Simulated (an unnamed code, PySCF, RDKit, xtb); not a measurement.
# CH5O2Sc: ranking a sample of isomers

Which of a sample of isomers of CH5O2Sc is the most stable in the gas at 298.15 K, and what are its properties? The sample is small against all isomers, and the most stable one of this formula need not be in it. One structure proposed beforehand is put among the starts (marked given), to see whether the search confirms or beats it.

The funnel: GFN2-xTB relaxations, single points with a density functional, relaxations at PBE0-D4/def2-SVP, harmonic vibrations, and a last energy at a higher level. All values are calculated.

1 further run of the same task is left out (set aside as unsound or not needed).

### Step 1. Drawing up candidates

Isomers were drawn by moving bonds and hydrogen atoms under normal valences; this is a sample, not all of them. O–O, O–halogen and N–halogen bonds and N–N–N chains are not drawn. That gives 1 candidate.

| label | SMILES | spin |
| --- | --- | --- |
| c080 | [CH3][Sc]([OH])[OH] | singlet |

Candidates are built by distance geometry, with a force field where one applies, in up to four conformers (letters a to d). 6 more come from a given structure, shaken or with two atoms exchanged.

### Step 2. Cheap relaxation of all starts

All 8 starts are relaxed the same way. One of them, c797 (given structure shaken), in full:

start.xyz reads:

```xyz
9
c797
C     -0.071144     1.184605    -1.187452
O      1.853397    -1.718958     0.107351
O     -1.492842    -0.367588     2.561718
Sc     0.046403    -0.109097     0.686806
H      0.130499     0.837986    -2.070175
H      0.791665     1.417843    -1.437675
H     -1.336376     1.251687    -1.259154
H      2.254790    -2.361747     0.773519
H     -2.130480    -0.577878     2.894395
```

Run with:

```bash
$ xtb start.xyz --gfn 2 --opt
```

Standard output, cut to the lines that bear on the results:

```text
* xtb version 6.7.1
[...]
          :  # basis functions                  27          :
[...]
          :  # electrons                        24          :
[...]
          :  Hamiltonian                  GFN2-xTB          :
[...]
          :  net charge                          0          :
          :  unpaired electrons                  0          :
[...]
   *** convergence criteria satisfied after 16 iterations ***
[...]
   *** GEOMETRY OPTIMIZATION CONVERGED AFTER 22 ITERATIONS ***
[...]
   *** convergence criteria satisfied after 3 iterations ***
[...]
         ::                     SUMMARY                     ::
         :::::::::::::::::::::::::::::::::::::::::::::::::::::
         :: total energy             -13.858974710490 Eh    ::
         :: gradient norm              0.000451298250 Eh/a0 ::
         :: HOMO-LUMO gap              2.755743674301 eV    ::
         ::.................................................::
         :: SCC energy               -13.967337369070 Eh    ::
         :: -> isotropic ES            0.140099036904 Eh    ::
         :: -> anisotropic ES         -0.001115484975 Eh    ::
         :: -> anisotropic XC         -0.010620157473 Eh    ::
         :: -> dispersion             -0.003400795155 Eh    ::
         :: repulsion energy           0.108362658580 Eh    ::
         :: add. restraining           0.000000000000 Eh    ::
         :: total charge              -0.000000000000 e     ::
         :::::::::::::::::::::::::::::::::::::::::::::::::::::
[...]
        12        2.0000           -0.3799755             -10.3397 (HOMO)
        13                         -0.2787038              -7.5839 (LUMO)
[...]
          | TOTAL ENERGY              -13.858974710490 Eh   |
          | GRADIENT NORM               0.000451298250 Eh/α |
          | HOMO-LUMO GAP               2.755743674301 eV   |
           -------------------------------------------------
[...]
```

### Step 3. What the search left

8 of the 8 relaxations converged; 4 ended on a minimum already found. 4 distinct structures remain:

| label | start | SMILES after | spin | energy (kcal/mol) |
| --- | --- | --- | --- | --- |
| c840 | altered | [CH3][Sc]([OH])[OH] | singlet | 0.0 |
| c571 | altered | [CH2][ScH]([OH])[OH] ‡ | triplet | 61.0 |
| c591 | altered | [CH3][Sc]([OH])[OH] | triplet | 76.8 |
| c508 | altered | [CH][ScH]1([OH])[H][OH]1 ‡ | singlet | 80.3 |

‡ marks the bonded skeleton alone, with all bonds drawn single: no Lewis structure was assigned that passes a check against the bond lengths.

GFN2-xTB has no spin polarisation, so it can't rank spin states and is rough for open shells.

### Step 4. Screening with a density functional

A choice of the minima (the low ones first, few conformers of a pattern, up to a cap) and the lowest that fell apart get a single point at r2SCAN-D4/def2-SVP on the tight-binding geometry, and one at HF/STO-3G for comparison. The lowest singlets are also tried as triplets at the same geometry (label ending in t). The first, c840:

input.yaml reads:

```yaml
crystal:
  periodic: [false, false, false]
  atoms:
    - symbol: C
      position_ang: [-0.094894, 0.834648, -1.393937]
    - symbol: O
      position_ang: [1.098635, -1.779430, 0.670475]
    - symbol: O
      position_ang: [-0.588600, 0.455781, 2.102688]
    - symbol: Sc
      position_ang: [0.153569, -0.232887, 0.598632]
    - symbol: H
      position_ang: [0.233059, 0.239802, -2.259105]
    - symbol: H
      position_ang: [0.474056, 1.775140, -1.466178]
    - symbol: H
      position_ang: [-1.132673, 1.122933, -1.621265]
    - symbol: H
      position_ang: [1.538399, -2.579851, 0.955424]
    - symbol: H
      position_ang: [-0.890038, 0.643443, 2.990974]
basis:
  gaussian: {orbitals: def2-SVP}
hamiltonian: {xc: r2scan, dispersion: d4}
scf: {lower_state_search: off}
output: {orbitals: {seedname: orbitals}}
```

Run with:

```bash
$ dft run input.yaml --threads 2 --pin off --max-ram 5220MiB --events-out events.jsonl --progress --plain --runs-dir runs
```

Standard output, cut to the lines that bear on the results:

```text
Warning: RAYON_NUM_THREADS=2 ignored (pool sized by the plan → 2); use --threads N
Functional definition: r2SCAN
  name "r2SCAN"
[...]
1116 factors; their error is unknown
[...]
mean field -25905.48013155 eV, -952.0088354695 hartree, gradient 3.6e-6 eV, S^2 0.000000; 0 other end points of the search recorded, 0 dependent functions left out
reference -25905.48016192 eV, -952.0088365853 hartree; 24, 24 occupied and 74, 74 virtual orbitals, 1116 factors
Total energy: -25905.51301121 eV, -952.0100437745 hartree
Checks for a lower state left out: stability, starts, cluster_reference, orbital_swaps, neighbouring_geometries, increment
```

Wall time 1.3 s (2 threads of Intel Xeon Platinum 8488C (Sapphire Rapids), shared host).

Relative energies in kcal/mol, each column from its lowest structure that stays in one piece:

| label | SMILES | spin | GFN2-xTB | HF/STO-3G | r2SCAN-D4/def2-SVP |
| --- | --- | --- | --- | --- | --- |
| c840 | [CH3][Sc]([OH])[OH] | singlet | 0.0 | 0.0 | 0.0 |
| c591 | [CH3][Sc]([OH])[OH] | triplet | 76.8 | 99.9 | 76.4 |
| c571 | [CH2][ScH]([OH])[OH] ‡ | triplet | 61.0 | 107.0 | 104.8 |
| c508t | [CH][ScH]1([OH])[H][OH]1 ‡ | triplet | – | – | 112.7 |
| c508 | [CH][ScH]1([OH])[H][OH]1 ‡ | singlet | 80.3 | 169.5 | 147.5 |

‡ marks the bonded skeleton alone, with all bonds drawn single: no Lewis structure was assigned that passes a check against the bond lengths.

### Step 5. Relaxing the best candidates

3 candidates are relaxed at PBE0-D4/def2-SVP (chosen among the lowest in one piece, with other spins of them). The first, c840:

input.yaml reads:

```yaml
crystal:
  periodic: [false, false, false]
  atoms:
    - {symbol: C, position_ang: [-0.094894, 0.834648, -1.393937]}
    - {symbol: O, position_ang: [1.098635, -1.779430, 0.670475]}
    - {symbol: O, position_ang: [-0.588600, 0.455781, 2.102688]}
    - {symbol: Sc, position_ang: [0.153569, -0.232887, 0.598632]}
    - {symbol: H, position_ang: [0.233059, 0.239802, -2.259105]}
    - {symbol: H, position_ang: [0.474056, 1.775140, -1.466178]}
    - {symbol: H, position_ang: [-1.132673, 1.122933, -1.621265]}
    - {symbol: H, position_ang: [1.538399, -2.579851, 0.955424]}
    - {symbol: H, position_ang: [-0.890038, 0.643443, 2.990974]}
basis:
  gaussian:
    orbitals: def2-SVP
hamiltonian:
  xc: {name: PBE0}
  dispersion: d4
relax:
  f_tol: 0.003
scf:
  lower_state_search: "off"
```

Run with:

```bash
$ dft run input.yaml --threads 2 --pin off --max-ram 5220MiB --events-out events.jsonl --progress --plain --runs-dir runs
```

Standard output:

```text
Warning: RAYON_NUM_THREADS=2 ignored (pool sized by the plan → 2); use --threads N
The last accepted step is kept in runs//last_step.txt (removed where the run ends without a failure and the disk answers)
Functional definition: PBE0
  name "PBE0"
  parameter a = 0.25
  parameter kappa = 0.804
  parameter beta = 0.06672455060314922
  exchange = (1 - a)*pbe_x(kappa = kappa, mu = beta*pi^2/3) + a*exact_x
  correlation = pbe_c(beta = beta)
these checks for a lower state are left out or cut short: stability, starts, cluster_reference, orbital_swaps, neighbouring_geometries, increment
1106 factors; integrals over basis functions are off by at most 3.7e-4 eV
mean field evaluation 1: about -25882.3276 eV, gradient 8.9e1 eV
mean field evaluation 2: about -25756.7985 eV, gradient 2.7e2 eV
mean field evaluation 4: about -25897.6722 eV, gradient 1.2e1 eV
mean field evaluation 8: about -25898.0574 eV, gradient 1.7e-1 eV
mean field evaluation 16: about -25898.0575 eV, gradient 5.4e-5 eV
mean field -25898.05748562 eV, -951.7360582626 hartree, gradient 2.8e-6 eV, S^2 0.000000; 0 other end points of the search recorded, 0 dependent functions left out
the calculation of the forces begins
reference -25898.05754798 eV, -951.7360605544 hartree; 24, 24 occupied and 74, 74 virtual orbitals, 1106 factors
relax step   1: F+E_penalty+E_count = -25898.16686502 eV  Δ(F+E_penalty+E_count) = +0.000e0 eV  max|allowed force component| = 1.153e0 eV/Å  Δτ_max = 0.0000 Å  (16 SCF iters, accepted)
these checks for a lower state are left out or cut short: stability, starts, cluster_reference, orbital_swaps, neighbouring_geometries, increment
1106 factors; integrals over basis functions are off by at most 3.8e-4 eV
mean field -25898.11318523 eV, -951.7381051855 hartree, gradient 2.0e-6 eV, S^2 0.000000; 0 other end points of the search recorded, 0 dependent functions left out
the calculation of the forces begins
reference -25898.11324927 eV, -951.7381075389 hartree; 24, 24 occupied and 74, 74 virtual orbitals, 1106 factors
relax step   2: F+E_penalty+E_count = -25898.22338917 eV  Δ(F+E_penalty+E_count) = -5.652e-2 eV  max|allowed force component| = 3.189e-1 eV/Å  Δτ_max = 0.0788 Å  (23 SCF iters, accepted)
these checks for a lower state are left out or cut short: stability, starts, cluster_reference, orbital_swaps, neighbouring_geometries, increment
1106 factors; integrals over basis functions are off by at most 3.9e-4 eV
mean field evaluation 32: about -25898.1240 eV, gradient 2.3e-6 eV
mean field -25898.12396507 eV, -951.7385013373 hartree, gradient 2.7e-6 eV, S^2 0.000000; 0 other end points of the search recorded, 0 dependent functions left out
the calculation of the forces begins
reference -25898.12403075 eV, -951.7385037511 hartree; 24, 24 occupied and 74, 74 virtual orbitals, 1106 factors
relax step   3: F+E_penalty+E_count = -25898.23354016 eV  Δ(F+E_penalty+E_count) = -1.015e-2 eV  max|allowed force component| = 1.037e-1 eV/Å  Δτ_max = 0.0594 Å  (22 SCF iters, accepted)
[... from here on, the SCF cycles and remarks between the steps are left out ...]
relax step   4: F+E_penalty+E_count = -25898.23471707 eV  Δ(F+E_penalty+E_count) = -1.177e-3 eV  max|allowed force component| = 3.723e-2 eV/Å  Δτ_max = 0.0262 Å  (22 SCF iters, accepted)
relax step   5: F+E_penalty+E_count = -25898.23479727 eV  Δ(F+E_penalty+E_count) = -8.019e-5 eV  max|allowed force component| = 7.113e-3 eV/Å  Δτ_max = 0.0067 Å  (15 SCF iters, accepted)
relax step   6: F+E_penalty+E_count = -25898.23480562 eV  Δ(F+E_penalty+E_count) = -8.353e-6 eV  max|allowed force component| = 5.726e-3 eV/Å  Δτ_max = 0.0022 Å  (14 SCF iters, accepted)
relax step   7: F+E_penalty+E_count = -25898.23485732 eV  Δ(F+E_penalty+E_count) = -5.170e-5 eV  max|allowed force component| = 3.195e-3 eV/Å  Δτ_max = 0.0126 Å  (22 SCF iters, accepted)
relax step   8: F+E_penalty+E_count = -25898.23486158 eV  Δ(F+E_penalty+E_count) = -4.265e-6 eV  max|allowed force component| = 6.666e-4 eV/Å  Δτ_max = 0.0024 Å  (14 SCF iters, accepted)
relax step   9: F+E_penalty+E_count = -25898.23486522 eV  Δ(F+E_penalty+E_count) = -3.639e-6 eV  max|allowed force component| = 1.631e-3 eV/Å  Δτ_max = 0.0051 Å  (15 SCF iters, accepted)
relax step  10: F+E_penalty+E_count = -25898.23486741 eV  Δ(F+E_penalty+E_count) = -2.184e-6 eV  max|allowed force component| = 1.704e-3 eV/Å  Δτ_max = 0.0045 Å  (14 SCF iters, accepted)
relax step  11: F+E_penalty+E_count = -25898.23487240 eV  Δ(F+E_penalty+E_count) = -4.997e-6 eV  max|allowed force component| = 9.104e-3 eV/Å  Δτ_max = 0.0217 Å  (22 SCF iters, accepted)
relax step  12: F+E_penalty+E_count = -25898.23487491 eV  Δ(F+E_penalty+E_count) = -2.505e-6 eV  max|allowed force component| = 1.103e-2 eV/Å  Δτ_max = 0.0029 Å  (14 SCF iters, accepted)
relax step  13: F+E_penalty+E_count = -25898.23488150 eV  Δ(F+E_penalty+E_count) = -6.594e-6 eV  max|allowed force component| = 8.307e-3 eV/Å  Δτ_max = 0.0018 Å  (15 SCF iters, accepted)
these checks for a lower state are left out or cut short: stability, starts, cluster_reference, orbital_swaps, neighbouring_geometries, increment
1106 factors; integrals over basis functions are off by at most 3.8e-4 eV
mean field -25898.12497539 eV, -951.7385384659 hartree, gradient 2.6e-6 eV, S^2 0.000000; 0 other end points of the search recorded, 0 dependent functions left out
the calculation of the forces begins
reference -25898.12504021 eV, -951.7385408482 hartree; 24, 24 occupied and 74, 74 virtual orbitals, 1106 factors
relax step  14: F+E_penalty+E_count = -25898.23488626 eV  Δ(F+E_penalty+E_count) = -4.756e-6 eV  max|allowed force component| = 2.107e-3 eV/Å  Δτ_max = 0.0032 Å  (14 SCF iters, accepted)
Total energy: -25898.23495108 eV, -951.7425799982 hartree
Atom 0 at    -0.093597     0.793652    -1.338589 Å, force     0.000154    -0.000540    -0.000209 eV/Å
Atom 1 at     1.143383    -1.805453     0.597658 Å, force    -0.001326    -0.000610    -0.000505 eV/Å
Atom 2 at    -0.651503     0.542795     2.061805 Å, force    -0.001964    -0.001444    -0.000808 eV/Å
Atom 3 at     0.138033    -0.251870     0.588975 Å, force     0.002107     0.000706     0.001225 eV/Å
Atom 4 at     0.209235     0.186212    -2.210243 Å, force    -0.000467    -0.000025     0.000281 eV/Å
Atom 5 at     0.525487     1.712109    -1.361744 Å, force     0.000379     0.000385    -0.000116 eV/Å
Atom 6 at    -1.133441     1.128314    -1.513297 Å, force    -0.000415     0.000377    -0.000129 eV/Å
Atom 7 at     1.620858    -2.604622     0.819143 Å, force     0.000581     0.000461     0.000222 eV/Å
Atom 8 at    -0.966943     0.778443     2.934000 Å, force     0.000951     0.000690     0.000039 eV/Å
Dipole moment:     0.053617    -0.272640     0.502973 e Å
Checks for a lower state left out: stability, starts, cluster_reference, orbital_swaps, neighbouring_geometries, increment
```

Wall time 24 s (2 threads of Intel Xeon Platinum 8488C (Sapphire Rapids), shared host).

Energy change by step (eV): 0.0000, -0.0565, -0.0667, -0.0679, -0.0679, -0.0679, -0.0680, -0.0680, -0.0680, -0.0680, -0.0680, -0.0680, -0.0680, -0.0680.

After the run. Bond lengths: C1–Sc4 2.205 Å, O2–Sc4 1.851 Å, O3–Sc4 1.850 Å, C1–H5 1.105 Å, C1–H6 1.108 Å, C1–H7 1.106 Å, O2–H8 0.957 Å, O3–H9 0.957 Å. Some angles: C1–Sc4–O2 117.3°, C1–Sc4–O3 116.6°, O2–Sc4–O3 126.1°, Sc4–C1–H5 113.6°, Sc4–C1–H6 110.6°, Sc4–C1–H7 112.3°, Sc4–O2–H8 166.7°, Sc4–O3–H9 166.4°, H5–C1–H6 106.6°, H5–C1–H7 107.4°.

### Step 6. The relaxed candidates

| label | spin | r2SCAN-D4/def2-SVP (kcal/mol) | PBE0-D4/def2-SVP, relaxed (kcal/mol) | time | note |
| --- | --- | --- | --- | --- | --- |
| c840 | singlet | 0.0 | 0.0 | 24 s |  |
| c591 | triplet | 76.4 | 64.5 | 2.9 min | rearranged to [CH3].[OH][Sc][OH] ‡ |
| c571 | triplet | 104.8 | 64.5 | 4.7 min | same minimum as c591 |

‡ marks the bonded skeleton alone, with all bonds drawn single: no Lewis structure was assigned that passes a check against the bond lengths.

c840: Bond lengths: C1–Sc4 2.205 Å, O2–Sc4 1.851 Å, O3–Sc4 1.850 Å, C1–H5 1.105 Å, C1–H6 1.108 Å, C1–H7 1.106 Å, O2–H8 0.957 Å, O3–H9 0.957 Å. Some angles: C1–Sc4–O2 117.3°, C1–Sc4–O3 116.6°, O2–Sc4–O3 126.1°, Sc4–C1–H5 113.6°, Sc4–C1–H6 110.6°, Sc4–C1–H7 112.3°, Sc4–O2–H8 166.7°, Sc4–O3–H9 166.4°, H5–C1–H6 106.6°, H5–C1–H7 107.4°.

c591: Bond lengths: C1–Sc4 2.744 Å, O2–Sc4 1.872 Å, O3–Sc4 1.850 Å, C1–H5 1.098 Å, C1–H6 1.094 Å, C1–H7 1.093 Å, O2–H8 0.957 Å, O3–H9 0.956 Å. Some angles: C1–Sc4–O2 85.5°, C1–Sc4–O3 144.5°, O2–Sc4–O3 130.1°, Sc4–C1–H5 69.9°, Sc4–C1–H6 104.0°, Sc4–C1–H7 104.6°, Sc4–O2–H8 153.4°, Sc4–O3–H9 166.7°, H5–C1–H6 120.0°, H5–C1–H7 120.0°.

c571: Bond lengths: C1–Sc4 2.744 Å, O2–Sc4 1.872 Å, O3–Sc4 1.850 Å, C1–H5 1.093 Å, C1–H6 1.097 Å, C1–H7 1.093 Å, O2–H8 0.957 Å, O3–H9 0.956 Å. Some angles: C1–Sc4–O2 85.4°, C1–Sc4–O3 144.5°, O2–Sc4–O3 130.0°, Sc4–C1–H5 104.1°, Sc4–C1–H6 69.9°, Sc4–C1–H7 104.5°, Sc4–O2–H8 153.3°, Sc4–O3–H9 166.7°, H5–C1–H6 120.0°, H5–C1–H7 119.1°.

### Step 7. Are they minima? Harmonic frequencies

Harmonic vibrations at PBE0-D4/def2-SVP test each finalist and give the zero-point energy and the thermal terms. The first, c840:

input.yaml reads:

```yaml
crystal:
  periodic: [false, false, false]
  atoms:
    - {symbol: C, position_ang: [-0.093597, 0.793652, -1.338589]}
    - {symbol: O, position_ang: [1.143383, -1.805453, 0.597658]}
    - {symbol: O, position_ang: [-0.651503, 0.542795, 2.061805]}
    - {symbol: Sc, position_ang: [0.138033, -0.251870, 0.588975]}
    - {symbol: H, position_ang: [0.209235, 0.186212, -2.210243]}
    - {symbol: H, position_ang: [0.525487, 1.712109, -1.361744]}
    - {symbol: H, position_ang: [-1.133441, 1.128314, -1.513297]}
    - {symbol: H, position_ang: [1.620858, -2.604622, 0.819143]}
    - {symbol: H, position_ang: [-0.966943, 0.778443, 2.934000]}
basis:
  gaussian:
    orbitals: def2-SVP
phonons: {}
scf:
  lower_state_search: "off"
hamiltonian:
  xc: {name: PBE0}
  dispersion: d4
```

Run with:

```bash
$ dft run input.yaml --threads 2 --pin off --max-ram 5220MiB --events-out events.jsonl --progress --plain --runs-dir runs
```

Standard output, cut to the lines that bear on the results:

```text
Warning: RAYON_NUM_THREADS=2 ignored (pool sized by the plan → 2); use --threads N
[... 2 set-up lines as earlier in the session ...]
[...]
1108 factors; integrals over basis functions are off by at most 3.8e-4 eV
[...]
mean field -25898.12497434 eV, -951.7385384273 hartree, gradient 2.6e-6 eV, S^2 0.000000; 0 other end points of the search recorded, 0 dependent functions left out
[...]
reference -25898.12503914 eV, -951.7385408088 hartree; 24, 24 occupied and 74, 74 virtual orbitals, 1108 factors
[...]
WARN: phonons: modes at or below zero, which the zero-point energy, F, S and C_V leave out: 1, the lowest at -8.50 cm⁻¹. A minimum has none, and a first-order saddle one
[...]
Atom 6 at    -1.133441     1.128314    -1.513297 Å, force    -0.000404     0.000378    -0.000148 eV/Å
Atom 7 at     1.620858    -2.604622     0.819143 Å, force     0.000563     0.000491     0.000220 eV/Å
Atom 8 at    -0.966943     0.778443     2.934000 Å, force     0.000934     0.000701     0.000080 eV/Å
Dipole moment:     0.053618    -0.272641     0.502973 e Å
Vibrations: -8.50 63.13 141.43 156.74 169.35 286.19 381.91 385.86 411.41 481.76 496.86 722.10 789.07 1138.43 1406.34 1409.94 3007.74 3094.11 3118.38 4005.61 4007.93 cm⁻¹, zero-point energy 1.591603 eV
Checks for a lower state left out: stability, starts, cluster_reference, orbital_swaps, neighbouring_geometries, increment
```

Run time: 83 s. Hardware: 2 threads of Intel Xeon Platinum 8488C (Sapphire Rapids), shared host.

### Step 8. Thermal terms of the finalists

At 298.15 K and 1 atm, ideal gas, rigid rotor and harmonic oscillator:

| label | SMILES | spin | point group | lowest mode (cm⁻¹) | zero-point (kcal/mol) | G − E (kcal/mol) |
| --- | --- | --- | --- | --- | --- | --- |
| c840 | [CH3][Sc]([OH])[OH] | singlet | C1 | 8i | 36.7 | 16.5 |
| c591 | [CH3].[OH][Sc][OH] ‡ | triplet | Cs | 43 | 35.5 | 12.9 |

Chiral structures get −RT ln 2 for their mirror image.

‡ marks the bonded skeleton alone, with all bonds drawn single: no Lewis structure was assigned that passes a check against the bond lengths.

c840 keeps an imaginary mode, a small one that points to a nearly free motion; the harmonic terms are rough for it.

### Step 9. The final energy

Each finalist gets a single point at CCSD(T)/def2-SVP + MP2/def2-TZVPP - MP2/def2-SVP.

c840, CCSD(T)/def2-SVP:

input.yaml reads:

```yaml
basis:
  gaussian: {orbitals: def2-SVP}
crystal:
  periodic: [false, false, false]
  atoms:
    - symbol: C
      position_ang: [-0.093597, 0.793652, -1.338589]
    - symbol: O
      position_ang: [1.143383, -1.805453, 0.597658]
    - symbol: O
      position_ang: [-0.651503, 0.542795, 2.061805]
    - symbol: Sc
      position_ang: [0.138033, -0.251870, 0.588975]
    - symbol: H
      position_ang: [0.209235, 0.186212, -2.210243]
    - symbol: H
      position_ang: [0.525487, 1.712109, -1.361744]
    - symbol: H
      position_ang: [-1.133441, 1.128314, -1.513297]
    - symbol: H
      position_ang: [1.620858, -2.604622, 0.819143]
    - symbol: H
      position_ang: [-0.966943, 0.778443, 2.934000]
correlation: {method: ccsd_t, frozen_orbitals: {H: 0, O: 1, C: 1, Sc: 5}}
```

Run with:

```bash
$ dft run input.yaml --threads 2 --pin off --max-ram 5220MiB --events-out events.jsonl --progress --plain --runs-dir runs
```

Standard output, cut to the lines that bear on the results:

```text
Warning: RAYON_NUM_THREADS=2 ignored (pool sized by the plan → 2); use --threads N
Functional definition: HF
  name "HF"
[...]
1014 factors; integrals over basis functions are off by at most 1.2e-3 eV
[...]
mean field -25854.81929883 eV, -950.1470842060 hartree, gradient 1.8e-6 eV, S^2 0.000000; 0 other end points of the search recorded, 0 dependent functions left out
8 core orbitals not correlated: weight in the atoms' cores, before any rotation towards them, 1.000 or more for the frozen orbitals, at most 0.000 for the correlated occupied ones
reference -25854.81929883 eV, -950.1470842060 hartree; 16, 16 occupied and 74, 74 virtual orbitals, 1014 factors
second order -20.33873737 eV of doubles, -0.00000000 eV of singles
cycle   1  -20.72833254 eV  change   -3.9e-1 eV  update   1.2e-1
[...]
cycle  10  -21.33554792 eV  change    2.2e-5 eV  update   2.7e-5
perturbative correction -0.53416681 eV, -0.0196302681 hartree
Total energy: -25876.68901356 eV, -950.9507813984 hartree
```

Wall time 5.7 s (2 threads of Intel Xeon Platinum 8488C (Sapphire Rapids), shared host).

(Continued in part 2 of 2.)
